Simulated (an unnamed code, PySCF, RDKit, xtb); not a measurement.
# Isomers of InIF2, a sample narrowed down, part 2 of 2

Which of a sample of isomers of InIF2 is the most stable in the gas at 298.15 K, and what are its properties? The sample is small against all isomers, and the most stable one of this formula need not be in it. One structure proposed beforehand is put among the starts (marked given), to see whether the search confirms or beats it.

xtb, the unnamed code and PySCF; isolated molecules.

## (14) Frequencies after a tight-binding relaxation (GFN2-xTB)

Contents of start.xyz:

```xyz
4
c050a
F      1.035217     0.692401     1.581021
F      0.617889    -1.907570    -0.341215
I     -1.698475     1.233370    -1.321933
In     0.100869    -0.078501     0.061827
```

Command:

```console
xtb start.xyz --gfn 2 --ohess tight
```

Log, cut to the lines that bear on the results:

```text
* xtb version 6.7.1
[...]
          :  # basis functions                  28          :
[...]
          :  # electrons                        24          :
[...]
          :  Hamiltonian                  GFN2-xTB          :
[...]
          :  net charge                          0          :
          :  unpaired electrons                  0          :
[...]
   *** convergence criteria satisfied after 13 iterations ***
[...]
   *** GEOMETRY OPTIMIZATION CONVERGED AFTER 9 ITERATIONS ***
[...]
   *** convergence criteria satisfied after 3 iterations ***
[...]
         ::                     SUMMARY                     ::
         :::::::::::::::::::::::::::::::::::::::::::::::::::::
         :: total energy             -14.623052811887 Eh    ::
         :: gradient norm              0.000011554658 Eh/a0 ::
         :: HOMO-LUMO gap              2.368563915560 eV    ::
         ::.................................................::
         :: SCC energy               -14.633281864566 Eh    ::
         :: -> isotropic ES            0.047449606023 Eh    ::
         :: -> anisotropic ES         -0.000273407242 Eh    ::
         :: -> anisotropic XC         -0.007287594232 Eh    ::
         :: -> dispersion             -0.002328693713 Eh    ::
         :: repulsion energy           0.010229052679 Eh    ::
         :: add. restraining           0.000000000000 Eh    ::
         :: total charge              -0.000000000000 e     ::
         :::::::::::::::::::::::::::::::::::::::::::::::::::::
[...]
        12        2.0000           -0.4852261             -13.2037 (HOMO)
        13                         -0.3981830             -10.8351 (LUMO)
[...]
     #   Z          covCN         q      C6AA      α(0)
     1   9          0.687    -0.256    11.842     4.063
     2   9          0.687    -0.256    11.842     4.063
     3  53          0.850     0.073   366.397    33.044
     4  49          2.225     0.438   312.114    36.945
[...]
molecular dipole:
                 x           y           z       tot (Debye)
 q only:       -0.949       0.692      -0.730
   full:       -0.108       0.079      -0.083       0.402
molecular quadrupole (traceless):
[...]
          | TOTAL ENERGY              -14.623052811887 Eh   |
          | TOTAL ENTHALPY            -14.613067896796 Eh   |
          | TOTAL FREE ENERGY         -14.654102548555 Eh   |
          | GRADIENT NORM               0.000011523056 Eh/α |
[...]
```

## (15) Electronic excitations (TD-CAM-B3LYP/def2-SVPD)

An in-house driver calls PySCF's response routines at TD-CAM-B3LYP/def2-SVPD; it has no typed input.

Log:

```text
coarse grid: 26712 points
cycle   1  E = -685.3408042532  dE = -5.128e+01  |g| = 3.292e+00  |ddm| = 1.523e+01
cycle   2  E = -682.9816357762  dE =  2.359e+00  |g| = 3.316e+00  |ddm| = 1.424e+01
cycle   3  E = -686.6885863732  dE = -3.707e+00  |g| = 1.567e+00  |ddm| = 1.188e+01
cycle   4  E = -687.3420810516  dE = -6.535e-01  |g| = 6.070e-01  |ddm| = 1.961e+00
cycle   5  E = -687.3931956644  dE = -5.111e-02  |g| = 3.001e-01  |ddm| = 1.010e+00
cycle   6  E = -687.4192689852  dE = -2.607e-02  |g| = 5.896e-02  |ddm| = 4.827e-01
cycle   7  E = -687.4203387944  dE = -1.070e-03  |g| = 1.235e-02  |ddm| = 9.050e-02
cycle   8  E = -687.4204492661  dE = -1.105e-04  |g| = 4.573e-03  |ddm| = 3.982e-02
cycle   9  E = -687.4204582544  dE = -8.988e-06  |g| = 1.045e-03  |ddm| = 8.092e-03
final grid: 51296 points
cycle  10  E = -687.4202728113  dE = -8.128e-07  |g| = 9.402e-04  |ddm| = 3.486e-03
cycle  11  E = -687.4202727547  dE =  5.656e-08  |g| = 1.324e-03  |ddm| = 1.670e-03
cycle  12  E = -687.4202730493  dE = -2.945e-07  |g| = 1.115e-04  |ddm| = 8.619e-04
cycle  13  E = -687.4202730566  dE = -7.304e-09  |g| = 4.152e-05  |ddm| = 2.451e-04
cycle  14  E = -687.4202730584  dE = -1.791e-09  |g| = 1.604e-05  |ddm| = 1.815e-04
cycle  15  E = -687.4202730584  dE = -6.514e-11  |g| = 5.446e-06  |ddm| = 2.315e-05
converged SCF energy = -687.4202730584

Static polarisability (au): isotropic 66.346, principal 51.456 59.845 87.737

Singlet excitations
state   eV       nm        f      main configurations
  1   4.0361    307.2   0.01092   H->L 0.98
  2   4.1309    300.1   0.00977   H-1->L 0.98
  3   5.7017    217.5   0.00000   H->L+1 0.98
  4   5.7501    215.6   0.04590   H-1->L+1 0.53, H-2->L 0.44
  5   6.3243    196.0   0.01570   H-3->L 0.91
  6   6.3440    195.4   0.00000   H-4->L 0.96
  7   6.3906    194.0   0.25466   H-6->L 0.34, H-1->L+1 0.32, H-2->L 0.26
  8   6.7465    183.8   0.02191   H-5->L 0.94

Triplet excitations (Tamm-Dancoff, eV): 3.6255 3.7312 4.7838
```

The roots found:

```
excited state  energy (eV)  strength
            1        4.036    0.0109
            2        4.131    0.0098
            3        5.702    0.0000
            4        5.750    0.0459
            5        6.324    0.0157
            6        6.344    0.0000
            7        6.391    0.2547
            8        6.747    0.0219
```

## (16) The cation at the same geometry (PBE0/def2-TZVPD)

Contents of input.yaml:

```yaml
crystal:
  periodic: [false, false, false]
  atoms:
    - symbol: F
      position_ang: [1.035217, 0.692401, 1.581021]
    - symbol: F
      position_ang: [0.617889, -1.907570, -0.341215]
    - symbol: I
      position_ang: [-1.698475, 1.233370, -1.321933]
    - symbol: In
      position_ang: [0.100869, -0.078501, 0.061827]
basis:
  gaussian: {orbitals: def2-TZVPD}
total_charge: 1
magnetization: {spin_polarized: true, initial_magnetization: 1}
hamiltonian: {xc: pbe0}
```

Command:

```console
dft run input.yaml --threads 2 --pin off --max-ram 5220MiB --events-out events.jsonl --progress --plain --runs-dir runs
```

Log:

```text
Warning: RAYON_NUM_THREADS=2 ignored (pool sized by the plan → 2); use --threads N
[... 2 set-up lines as earlier in the session ...]
  parameter a = 0.25
  parameter kappa = 0.804
  parameter beta = 0.06672455060314922
  exchange = (1 - a)*pbe_x(kappa = kappa, mu = beta*pi^2/3) + a*exact_x
  correlation = pbe_c(beta = beta)
1366 factors; their error is unknown
mean field evaluation 1: about -18680.8019 eV, gradient 7.4e1 eV
mean field evaluation 2: about -18226.2289 eV, gradient 2.7e2 eV
mean field evaluation 4: about -18697.6277 eV, gradient 1.2e1 eV
mean field evaluation 8: about -18698.3327 eV, gradient 1.8e-1 eV
mean field evaluation 16: about -18698.6129 eV, gradient 3.3e-3 eV
mean field evaluation 32: about -18698.5605 eV, gradient 2.4e-1 eV
mean field -18698.61291980 eV, -687.1613504277 hartree, gradient 4.9e-6 eV, S^2 0.753894; 3 other end points of the search recorded, 0 dependent functions left out
reference -18698.61295841 eV, -687.1613518463 hartree; 32, 31 occupied and 163, 164 virtual orbitals, 1366 factors
Total energy: -18698.61295841 eV, -687.1613518463 hartree
```

Run time: 23 s. Hardware: 2 threads of Arm Neoverse V2, shared host; peak memory 1 GiB.

Difference from the parent: 10.79 eV.

## (17) The anion at the same geometry (PBE0/def2-TZVPD)

Contents of input.yaml:

```yaml
basis:
  gaussian:
    orbitals: def2-TZVPD
crystal:
  periodic: [false, false, false]
  atoms:
    - {symbol: F, position_ang: [1.035217, 0.692401, 1.581021]}
    - {symbol: F, position_ang: [0.617889, -1.907570, -0.341215]}
    - {symbol: I, position_ang: [-1.698475, 1.233370, -1.321933]}
    - {symbol: In, position_ang: [0.100869, -0.078501, 0.061827]}
total_charge: -1
magnetization:
  spin_polarized: true
  initial_magnetization: 1
hamiltonian:
  xc: pbe0
scf:
  lower_state_search: "off"
```

Command:

```console
dft run input.yaml --threads 2 --pin off --max-ram 5220MiB --events-out events.jsonl --progress --plain --runs-dir runs
```

Log, cut to the lines that bear on the results:

```text
Warning: RAYON_NUM_THREADS=2 ignored (pool sized by the plan → 2); use --threads N
[... 2 set-up lines as earlier in the session ...]
[...]
1366 factors; their error is unknown
[...]
mean field -18710.97234112 eV, -687.6155507836 hartree, gradient 3.0e-6 eV, S^2 0.752293; 0 other end points of the search recorded, 0 dependent functions left out
reference -18710.97238861 eV, -687.6155525290 hartree; 33, 32 occupied and 162, 163 virtual orbitals, 1366 factors
Total energy: -18710.97238861 eV, -687.6155525290 hartree
Checks for a lower state left out: stability, starts, cluster_reference, orbital_swaps, neighbouring_geometries, increment
```

It took 5.4 s on 2 threads of Arm Neoverse V2, shared host; peak memory 0.64 GiB.

Parent less the species with the added electron: 1.57 eV.

## (18) The triplet at the same geometry (PBE0/def2-TZVPD)

Contents of input.yaml:

```yaml
crystal:
  periodic: [false, false, false]
  atoms:
    - symbol: F
      position_ang: [1.035217, 0.692401, 1.581021]
    - symbol: F
      position_ang: [0.617889, -1.907570, -0.341215]
    - symbol: I
      position_ang: [-1.698475, 1.233370, -1.321933]
    - symbol: In
      position_ang: [0.100869, -0.078501, 0.061827]
basis:
  gaussian: {orbitals: def2-TZVPD}
hamiltonian: {xc: pbe0}
magnetization: {spin_polarized: true, initial_magnetization: 2}
```

Command:

```console
dft run input.yaml --threads 2 --pin off --max-ram 5220MiB --events-out events.jsonl --progress --plain --runs-dir runs
```

Log, cut to the lines that bear on the results:

```text
Warning: RAYON_NUM_THREADS=2 ignored (pool sized by the plan → 2); use --threads N
[... 7 set-up lines as earlier in the session ...]
1366 factors; their error is unknown
mean field evaluation 1: about -18698.0589 eV, gradient 4.5e1 eV
mean field evaluation 2: about -18614.7235 eV, gradient 1.5e2 eV
mean field evaluation 4: about -18705.1514 eV, gradient 5.0e0 eV
mean field evaluation 8: about -18705.2402 eV, gradient 1.7e-1 eV
mean field evaluation 16: about -18705.5313 eV, gradient 7.0e-4 eV
mean field evaluation 32: about -18705.5126 eV, gradient 1.6e0 eV
mean field -18705.53127697 eV, -687.4155953643 hartree, gradient 2.6e-6 eV, S^2 2.005484; 3 other end points of the search recorded, 0 dependent functions left out
reference -18705.53133376 eV, -687.4155974510 hartree; 33, 31 occupied and 162, 164 virtual orbitals, 1366 factors
Total energy: -18705.53133376 eV, -687.4155974510 hartree
```

It took 24 s on 2 threads of Arm Neoverse V2, shared host; peak memory 1 GiB.

It lies 3.88 eV above the singlet.

## (19) Stability of the closed-shell solution (PBE0/def2-SVP)

Contents of calc.py:

```python
from pyscf import gto, dft

system = gto.M(
    atom='''
F      1.035217     0.692401     1.581021
F      0.617889    -1.907570    -0.341215
I     -1.698475     1.233370    -1.321933
In     0.100869    -0.078501     0.061827
''',
    ecp={'I': 'def2-svp', 'In': 'def2-svp'},
    verbose=3,
    max_memory=3720,
    basis='def2-svp',
    spin=0,
)

calc0 = dft.RKS(system, xc='pbe0')
calc0 = calc0.density_fit(auxbasis='def2-universal-jkfit')
calc0.grids.level = 3
calc0.max_cycle = 100
calc0.kernel()
if not calc0.converged:
    calc0 = calc0.newton().run(calc0.mo_coeff, calc0.mo_occ)

energy = calc0.e_tot
print('E(%s) = %.9f' % ('PBE0', energy))
mo_i, mo_e, stable_i, stable_e = calc0.stability(internal=True, external=True, return_status=True)
print('stable: internal', stable_i, 'external', stable_e)
```

Command:

```console
OMP_NUM_THREADS=2 python calc.py
```

Log:

```text
converged SCF energy = -687.278903155679
E(PBE0) = -687.278903156
<class 'pyscf.df.df_jk.DFRKS'> wavefunction is stable in the internal stability analysis
<class 'pyscf.df.df_jk.DFRKS'> wavefunction is stable in the real -> complex stability analysis
<class 'pyscf.df.df_jk.DFRKS'> wavefunction is stable in the RHF/RKS -> UHF/UKS stability analysis
stable: internal True external True
```

## (20) What came out

This closing draws on all 2 parts.

| quantity | value |
| --- | --- |
| lowest structure found | [F][In]([F])[I], singlet, C2v |
| next finalist | [F][In]([F])[I], triplet, 59.3 kcal/mol higher in G |
| share at equilibrium, among the finalists | 100.0 % |
| funnel | 2 starts, 1 minima at GFN2-xTB, 2 screening runs, 2 relaxed, 2 ranked |
| harmonic wavenumbers, lowest and highest (PBE0-D4/def2-SVP) | 85 and 638 cm⁻¹ |
| rotational constants, same geometry | 0.167, 0.02769, 0.02375 cm⁻¹ |
| dipole moment (PBE0/def2-TZVPD) | 2.54 D |
| HOMO energy (PBE0/def2-TZVPD) | -8.59 eV |
| LUMO energy (PBE0/def2-TZVPD) | -3.33 eV |
| HOMO–LUMO gap (PBE0/def2-TZVPD) | 5.26 eV |
| lowest excitation (TD-CAM-B3LYP/def2-SVPD) | 4.04 eV (f = 0.011) |
| strongest of the states computed, same level | 6.39 eV (f = 0.255) |
| lowest triplet excitation, same level, Tamm-Dancoff | 3.63 eV |
| vertical ionisation energy | 10.79 eV |
| vertical electron affinity | 1.57 eV |
| vertical triplet less singlet | +3.88 eV |

**Reading.** The lowest structure found is `[F][In]([F])[I]`. Spin-orbit coupling, which matters for elements this heavy, is left out. The structure proposed beforehand is the winner. Lowest found is not proven lowest: the search is finite, and each finalist counts with one conformer. Only 1 drawn pattern was tried, so whole families of isomers are missing, and the result ranks this sample alone.
